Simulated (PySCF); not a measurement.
# C2H5F3OSi: core binding energies at several levels of theory, part 2 of 4

PySCF 2.14.0. Atoms count from 0.

**5. Core-electron binding energies: PBE0, X2C**

What the job is given:

```
{"job": {"kind": "xps", "xc": "PBE0"}, "charge": 0, "multiplicity": 1}
C      2.169967    -0.051856    -0.036730
O      0.797946    -0.336252    -0.084701
Si    -0.393584     0.399444     0.788467
C     -2.035823    -0.380020     0.156047
F     -2.112896    -1.694746     0.397155
F     -2.207453    -0.203182    -1.159602
F     -3.077932     0.201188     0.776713
H      2.690840    -0.724385    -0.733517
H      2.384670     0.988771    -0.339876
H      2.590399    -0.213041     0.972317
H     -0.462330     1.867550     0.534796
H     -0.290572     0.124527     2.250323
```

With the program's defaults for keys left out, this is: delta-SCF UKS PBE0, pcX-2 on the ionised atom, pcseg-1 elsewhere, spin-free X2C.

Log:

```text
ground state, core basis on atom 0 (C), 158 functions
  cycle   1  E = -743.54679064  |g| = 9.25e-01
  cycle   2  E = -743.31936855  |g| = 1.47e+00
  cycle   3  E = -743.70199282  |g| = 9.13e-02
  cycle   4  E = -743.70285045  |g| = 6.31e-02
  cycle   5  E = -743.70355564  |g| = 8.25e-03
  cycle   6  E = -743.70356832  |g| = 1.76e-03
  cycle   7  E = -743.70356896  |g| = 3.81e-04
  E(ground) = -743.70380439 Eh
hole in C 1s of atom 0
  cycle   1  E = -732.41870083  |g| = 1.50e+00
  cycle   2  E = -731.63251622  |g| = 1.86e+00
  cycle   3  E = -732.90413193  |g| = 3.48e-01
  cycle   4  E = -732.94798857  |g| = 1.63e-01
  cycle   5  E = -732.95642192  |g| = 6.54e-02
  cycle   6  E = -732.95792452  |g| = 1.27e-02
  cycle   7  E = -732.95799677  |g| = 3.26e-03
  cycle   8  E = -732.95800516  |g| = 1.91e-03
  cycle   9  E = -732.95800659  |g| = 9.48e-04
  cycle  10  E = -732.95800833  |g| = 2.82e-04
  E(ion) = -732.95828659 Eh   <S^2> = 0.7644   hole on atom = 1.000   binding energy = 292.400 eV
ground state, core basis on atom 1 (O), 158 functions
  cycle   1  E = -743.73511656  |g| = 9.21e-02
  cycle   2  E = -743.73493508  |g| = 4.56e-02
  cycle   3  E = -743.73495928  |g| = 4.47e-02
  cycle   4  E = -743.73529002  |g| = 2.38e-03
  cycle   5  E = -743.73529039  |g| = 5.24e-04
  cycle   6  E = -743.73529090  |g| = 1.10e-04
  E(ground) = -743.73549436 Eh
hole in O 1s of atom 1
  cycle   1  E = -723.14341648  |g| = 2.24e+00
  cycle   2  E = -722.90242542  |g| = 2.07e+00
  cycle   3  E = -723.93932461  |g| = 2.99e-01
  cycle   4  E = -723.96223152  |g| = 9.56e-02
  cycle   5  E = -723.96485348  |g| = 3.74e-02
  cycle   6  E = -723.96528593  |g| = 5.32e-03
  cycle   7  E = -723.96529797  |g| = 1.70e-03
  cycle   8  E = -723.96529932  |g| = 4.51e-04
  E(ion) = -723.96540877 Eh   <S^2> = 0.7581   hole on atom = 1.000   binding energy = 537.971 eV
ground state, core basis on atom 2 (Si), 169 functions
  cycle   1  E = -743.77544390  |g| = 2.16e-01
  cycle   2  E = -743.77473144  |g| = 9.16e-02
  cycle   3  E = -743.77460295  |g| = 9.25e-02
  cycle   4  E = -743.77616025  |g| = 7.11e-03
  cycle   5  E = -743.77616615  |g| = 1.09e-03
  cycle   6  E = -743.77616827  |g| = 2.53e-04
  E(ground) = -743.77644208 Eh
hole in Si 1s of atom 2
  cycle   1  E = -674.87816844  |g| = 4.38e+00
  cycle   2  E = -675.31230765  |g| = 1.90e+00
  cycle   3  E = -675.76667983  |g| = 6.47e-01
  cycle   4  E = -675.90484075  |g| = 3.26e-01
  cycle   5  E = -675.94149553  |g| = 8.70e-02
  cycle   6  E = -675.94474916  |g| = 1.86e-02
  cycle   7  E = -675.94484737  |g| = 6.47e-03
  cycle   8  E = -675.94486180  |g| = 1.65e-03
  cycle   9  E = -675.94486326  |g| = 2.56e-04
  E(ion) = -675.94512343 Eh   <S^2> = 0.7519   hole on atom = 1.000   binding energy = 1845.784 eV
hole in Si 2p of atom 2
  cycle   1  E = -739.49172941  |g| = 1.23e+00
  cycle   2  E = -739.54709283  |g| = 9.28e-01
  cycle   3  E = -739.78293615  |g| = 2.65e-01
  cycle   4  E = -739.80717671  |g| = 9.64e-02
  cycle   5  E = -739.81028856  |g| = 3.05e-02
  cycle   6  E = -739.81066215  |g| = 8.24e-03
  cycle   7  E = -739.81068620  |g| = 1.84e-03
  cycle   8  E = -739.81068754  |g| = 5.93e-04
  cycle   9  E = -739.81068672  |g| = 1.96e-04
  E(ion) = -739.81094099 Eh   <S^2> = 0.7527   hole on atom = 1.002   binding energy = 107.907 eV
  2p3/2 = 107.728 eV   2p1/2 = 108.346 eV
ground state, core basis on atom 3 (C), 158 functions
  cycle   1  E = -743.71551551  |g| = 6.87e-02
  cycle   2  E = -743.71536813  |g| = 4.97e-02
  cycle   3  E = -743.71570944  |g| = 2.41e-02
  cycle   4  E = -743.71580419  |g| = 3.34e-03
  cycle   5  E = -743.71580510  |g| = 9.31e-04
  cycle   6  E = -743.71580740  |g| = 1.55e-04
  E(ground) = -743.71575147 Eh
hole in C 1s of atom 3
  cycle   1  E = -732.26561580  |g| = 1.51e+00
  cycle   2  E = -724.98894038  |g| = 3.40e+00
  cycle   3  E = -732.45230879  |g| = 8.72e-01
  cycle   4  E = -732.72541783  |g| = 4.35e-01
  cycle   5  E = -732.79243439  |g| = 1.43e-01
  cycle   6  E = -732.79947225  |g| = 5.15e-02
  cycle   7  E = -732.80048667  |g| = 1.46e-02
  cycle   8  E = -732.80054820  |g| = 6.27e-03
  cycle   9  E = -732.80056495  |g| = 1.56e-03
  cycle  10  E = -732.80056605  |g| = 8.06e-04
  cycle  11  E = -732.80056658  |g| = 4.38e-04
  E(ion) = -732.80050296 Eh   <S^2> = 0.7658   hole on atom = 1.000   binding energy = 297.019 eV
ground state, core basis on atom 4 (F), 158 functions
  cycle   1  E = -743.75347405  |g| = 1.12e-01
  cycle   2  E = -743.75326831  |g| = 5.44e-02
  cycle   3  E = -743.75337028  |g| = 4.83e-02
  cycle   4  E = -743.75369077  |g| = 2.26e-03
  cycle   5  E = -743.75369436  |g| = 7.25e-04
  cycle   6  E = -743.75369364  |g| = 1.43e-04
  E(ground) = -743.75391371 Eh
hole in F 1s of atom 4
  cycle   1  E = -717.39533977  |g| = 2.60e+00
  cycle   2  E = -717.42055049  |g| = 2.07e+00
  cycle   3  E = -718.24304509  |g| = 4.05e-01
  cycle   4  E = -718.26287363  |g| = 3.00e-01
  cycle   5  E = -718.29178475  |g| = 1.84e-02
  cycle   6  E = -718.29189803  |g| = 4.36e-03
  cycle   7  E = -718.29190717  |g| = 1.10e-03
  cycle   8  E = -718.29190806  |g| = 5.76e-04
  cycle   9  E = -718.29190890  |g| = 2.72e-04
  E(ion) = -718.29211083 Eh   <S^2> = 0.7557   hole on atom = 1.000   binding energy = 692.851 eV
```

It took 56 s on 1 thread of Arm Neoverse V1, shared host; peak memory 0.68 GiB.

Binding energies by hole, beside the orbital energy of the ground state; the difference holds orbital relaxation and, for a density functional, its self-interaction error:

```tsv
hole	stands for	environment	ΔSCF (eV; 2p as the shell's mean)	−ε (eV)	⟨S²⟩
C1s on C0	C0	methyl carbon bonded to O	292.40	280.1	0.764
O1s on O1	O1	oxygen bonded to C, Si	537.97	523.5	0.758
Si1s on Si2	Si2	silicon bonded to C, O, 2 H	1845.78	1807.8	0.752
Si2p on Si2	Si2	silicon bonded to C, O, 2 H	107.93	100.6	0.753
C1s on C3	C3	CF3 carbon	297.02	284.6	0.766
F1s on F4	F4, F5, F6	fluorine of a CF3 group	692.85	675.5	0.756
```

Each hole run stands for the others of its class of like atoms.

With the spin-orbit splitting: Si2 2p3/2 107.73, 2p1/2 108.35 eV. The table gives each 2p level as the mean over the whole 2p shell (two parts 2p3/2, one part 2p1/2), which differs a little from the single hole in the log.

**6. Core-electron binding energies: PBE, X2C**

The job, as its differences from that of step 5:

```diff
@@ -1,2 +1,2 @@
-{"job": {"kind": "xps", "xc": "PBE0"}, "charge": 0, "multiplicity": 1}
+{"job": {"kind": "xps", "xc": "PBE"}, "charge": 0, "multiplicity": 1}
 C      2.169967    -0.051856    -0.036730
```

Level: delta-SCF UKS PBE, pcX-2 on the ionised atom, pcseg-1 elsewhere, spin-free X2C.

Log:

```text
ground state, core basis on atom 0 (C), 158 functions
  cycle   1  E = -743.51316957  |g| = 9.59e-01
  cycle   2  E = -742.77203202  |g| = 2.20e+00
  cycle   3  E = -743.67067117  |g| = 2.25e-01
  cycle   4  E = -743.67749427  |g| = 1.37e-01
  cycle   5  E = -743.68068102  |g| = 1.87e-02
  cycle   6  E = -743.68075046  |g| = 5.91e-03
  cycle   7  E = -743.68075582  |g| = 1.94e-03
  cycle   8  E = -743.68075740  |g| = 3.28e-04
  E(ground) = -743.68100786 Eh
hole in C 1s of atom 0
  cycle   1  E = -732.41117553  |g| = 1.51e+00
  cycle   2  E = -729.68367073  |g| = 2.60e+00
  cycle   3  E = -732.59257933  |g| = 9.15e-01
  cycle   4  E = -732.85688300  |g| = 5.10e-01
  cycle   5  E = -732.94335209  |g| = 1.57e-01
  cycle   6  E = -732.95200891  |g| = 4.31e-02
  cycle   7  E = -732.95274584  |g| = 1.14e-02
  cycle   8  E = -732.95278832  |g| = 5.09e-03
  cycle   9  E = -732.95279634  |g| = 1.29e-03
  cycle  10  E = -732.95279825  |g| = 2.38e-04
  E(ion) = -732.95311652 Eh   <S^2> = 0.7618   hole on atom = 1.000   binding energy = 291.921 eV
ground state, core basis on atom 1 (O), 158 functions
  cycle   1  E = -743.71121192  |g| = 1.15e-01
  cycle   2  E = -743.71039177  |g| = 7.82e-02
  cycle   3  E = -743.71015871  |g| = 8.71e-02
  cycle   4  E = -743.71145149  |g| = 4.95e-03
  cycle   5  E = -743.71145811  |g| = 1.51e-03
  cycle   6  E = -743.71145917  |g| = 3.73e-04
  E(ground) = -743.71168457 Eh
hole in O 1s of atom 1
  cycle   1  E = -723.12931582  |g| = 2.25e+00
  cycle   2  E = -722.28665258  |g| = 2.50e+00
  cycle   3  E = -723.87329867  |g| = 4.83e-01
  cycle   4  E = -723.91023816  |g| = 3.49e-01
  cycle   5  E = -723.94939547  |g| = 1.03e-01
  cycle   6  E = -723.95277223  |g| = 1.84e-02
  cycle   7  E = -723.95291594  |g| = 5.22e-03
  cycle   8  E = -723.95292388  |g| = 1.61e-03
  cycle   9  E = -723.95292613  |g| = 4.47e-04
  E(ion) = -723.95303153 Eh   <S^2> = 0.7565   hole on atom = 1.000   binding energy = 537.660 eV
ground state, core basis on atom 2 (Si), 169 functions
  cycle   1  E = -743.75270049  |g| = 2.74e-01
  cycle   2  E = -743.75085433  |g| = 1.25e-01
  cycle   3  E = -743.74785576  |g| = 1.74e-01
  cycle   4  E = -743.75346100  |g| = 1.86e-02
  cycle   5  E = -743.75351504  |g| = 3.88e-03
  cycle   6  E = -743.75351857  |g| = 1.10e-03
  cycle   7  E = -743.75351871  |g| = 2.70e-04
  E(ground) = -743.75383189 Eh
hole in Si 1s of atom 2
  cycle   1  E = -674.89358498  |g| = 4.42e+00
  cycle   2  E = -674.52694907  |g| = 2.51e+00
  cycle   3  E = -675.29681556  |g| = 1.17e+00
  cycle   4  E = -675.84636403  |g| = 5.83e-01
  cycle   5  E = -675.93822095  |g| = 2.65e-01
  cycle   6  E = -675.96835952  |g| = 8.11e-02
  cycle   7  E = -675.97047167  |g| = 2.58e-02
  cycle   8  E = -675.97067241  |g| = 9.27e-03
  cycle   9  E = -675.97070964  |g| = 1.38e-03
  cycle  10  E = -675.97071039  |g| = 8.51e-04
  cycle  11  E = -675.97071156  |g| = 2.25e-04
  E(ion) = -675.97100870 Eh   <S^2> = 0.7514   hole on atom = 1.000   binding energy = 1844.465 eV
hole in Si 2p of atom 2
  cycle   1  E = -739.48301882  |g| = 1.23e+00
  cycle   2  E = -739.15043097  |g| = 1.36e+00
  cycle   3  E = -739.70031533  |g| = 5.03e-01
  cycle   4  E = -739.79122863  |g| = 1.96e-01
  cycle   5  E = -739.80295312  |g| = 8.50e-02
  cycle   6  E = -739.80575557  |g| = 3.09e-02
  cycle   7  E = -739.80610133  |g| = 7.11e-03
  cycle   8  E = -739.80612088  |g| = 1.41e-03
  cycle   9  E = -739.80612266  |g| = 7.55e-04
  cycle  10  E = -739.80612267  |g| = 2.03e-04
  E(ion) = -739.80640961 Eh   <S^2> = 0.7517   hole on atom = 1.002   binding energy = 107.415 eV
  2p3/2 = 107.239 eV   2p1/2 = 107.864 eV
ground state, core basis on atom 3 (C), 158 functions
  cycle   1  E = -743.69112186  |g| = 8.59e-02
  cycle   2  E = -743.69027354  |g| = 8.54e-02
  cycle   3  E = -743.69130017  |g| = 4.17e-02
  cycle   4  E = -743.69157736  |g| = 8.38e-03
  cycle   5  E = -743.69159293  |g| = 3.27e-03
  cycle   6  E = -743.69159512  |g| = 4.06e-04
  E(ground) = -743.69150737 Eh
hole in C 1s of atom 3
  cycle   1  E = -732.26613894  |g| = 1.52e+00
  cycle   2  E = -721.72127891  |g| = 4.03e+00
  cycle   3  E = -732.26884842  |g| = 1.11e+00
  cycle   4  E = -732.63402449  |g| = 6.88e-01
  cycle   5  E = -732.79173135  |g| = 1.84e-01
  cycle   6  E = -732.79926322  |g| = 1.19e-01
  cycle   7  E = -732.80430701  |g| = 3.17e-02
  cycle   8  E = -732.80461726  |g| = 9.93e-03
  cycle   9  E = -732.80465977  |g| = 2.55e-03
  cycle  10  E = -732.80466190  |g| = 1.49e-03
  cycle  11  E = -732.80466318  |g| = 3.69e-04
  E(ion) = -732.80457756 Eh   <S^2> = 0.7623   hole on atom = 1.000   binding energy = 296.248 eV
ground state, core basis on atom 4 (F), 158 functions
  cycle   1  E = -743.72972741  |g| = 1.40e-01
  cycle   2  E = -743.72883470  |g| = 9.08e-02
  cycle   3  E = -743.72881022  |g| = 9.24e-02
  cycle   4  E = -743.73003716  |g| = 6.61e-03
  cycle   5  E = -743.73004391  |g| = 1.74e-03
  cycle   6  E = -743.73004520  |g| = 3.66e-04
  E(ground) = -743.73028072 Eh
hole in F 1s of atom 4
  cycle   1  E = -717.38018404  |g| = 2.61e+00
  cycle   2  E = -715.22251595  |g| = 2.84e+00
  cycle   3  E = -717.41605173  |g| = 1.33e+00
  cycle   4  E = -718.21433273  |g| = 4.56e-01
  cycle   5  E = -718.25576300  |g| = 2.59e-01
  cycle   6  E = -718.27849762  |g| = 8.80e-02
  cycle   7  E = -718.28099409  |g| = 3.68e-02
  cycle   8  E = -718.28142421  |g| = 5.67e-03
  cycle   9  E = -718.28143285  |g| = 2.37e-03
  cycle  10  E = -718.28143580  |g| = 5.96e-04
  cycle  11  E = -718.28143371  |g| = 2.72e-04
  E(ion) = -718.28163493 Eh   <S^2> = 0.7546   hole on atom = 1.000   binding energy = 692.493 eV
```

It took 26 s on 1 thread of Arm Neoverse V1, shared host; peak memory 0.61 GiB.

Binding energies by hole, beside the orbital energy of the ground state; the difference holds orbital relaxation and, for a density functional, its self-interaction error:

```tsv
hole	stands for	environment	ΔSCF (eV; 2p as the shell's mean)	−ε (eV)	⟨S²⟩
C1s on C0	C0	methyl carbon bonded to O	291.92	270.8	0.762
O1s on O1	O1	oxygen bonded to C, Si	537.66	511.1	0.756
Si1s on Si2	Si2	silicon bonded to C, O, 2 H	1844.46	1784.5	0.751
Si2p on Si2	Si2	silicon bonded to C, O, 2 H	107.45	95.0	0.752
C1s on C3	C3	CF3 carbon	296.25	275.0	0.762
F1s on F4	F4, F5, F6	fluorine of a CF3 group	692.49	661.4	0.755
```

Each hole run stands for the others of its class of like atoms.

With the spin-orbit splitting: Si2 2p3/2 107.24, 2p1/2 107.86 eV. The table gives each 2p level as the mean over the whole 2p shell (two parts 2p3/2, one part 2p1/2), which differs a little from the single hole in the log.

[end of part 2 of 4]
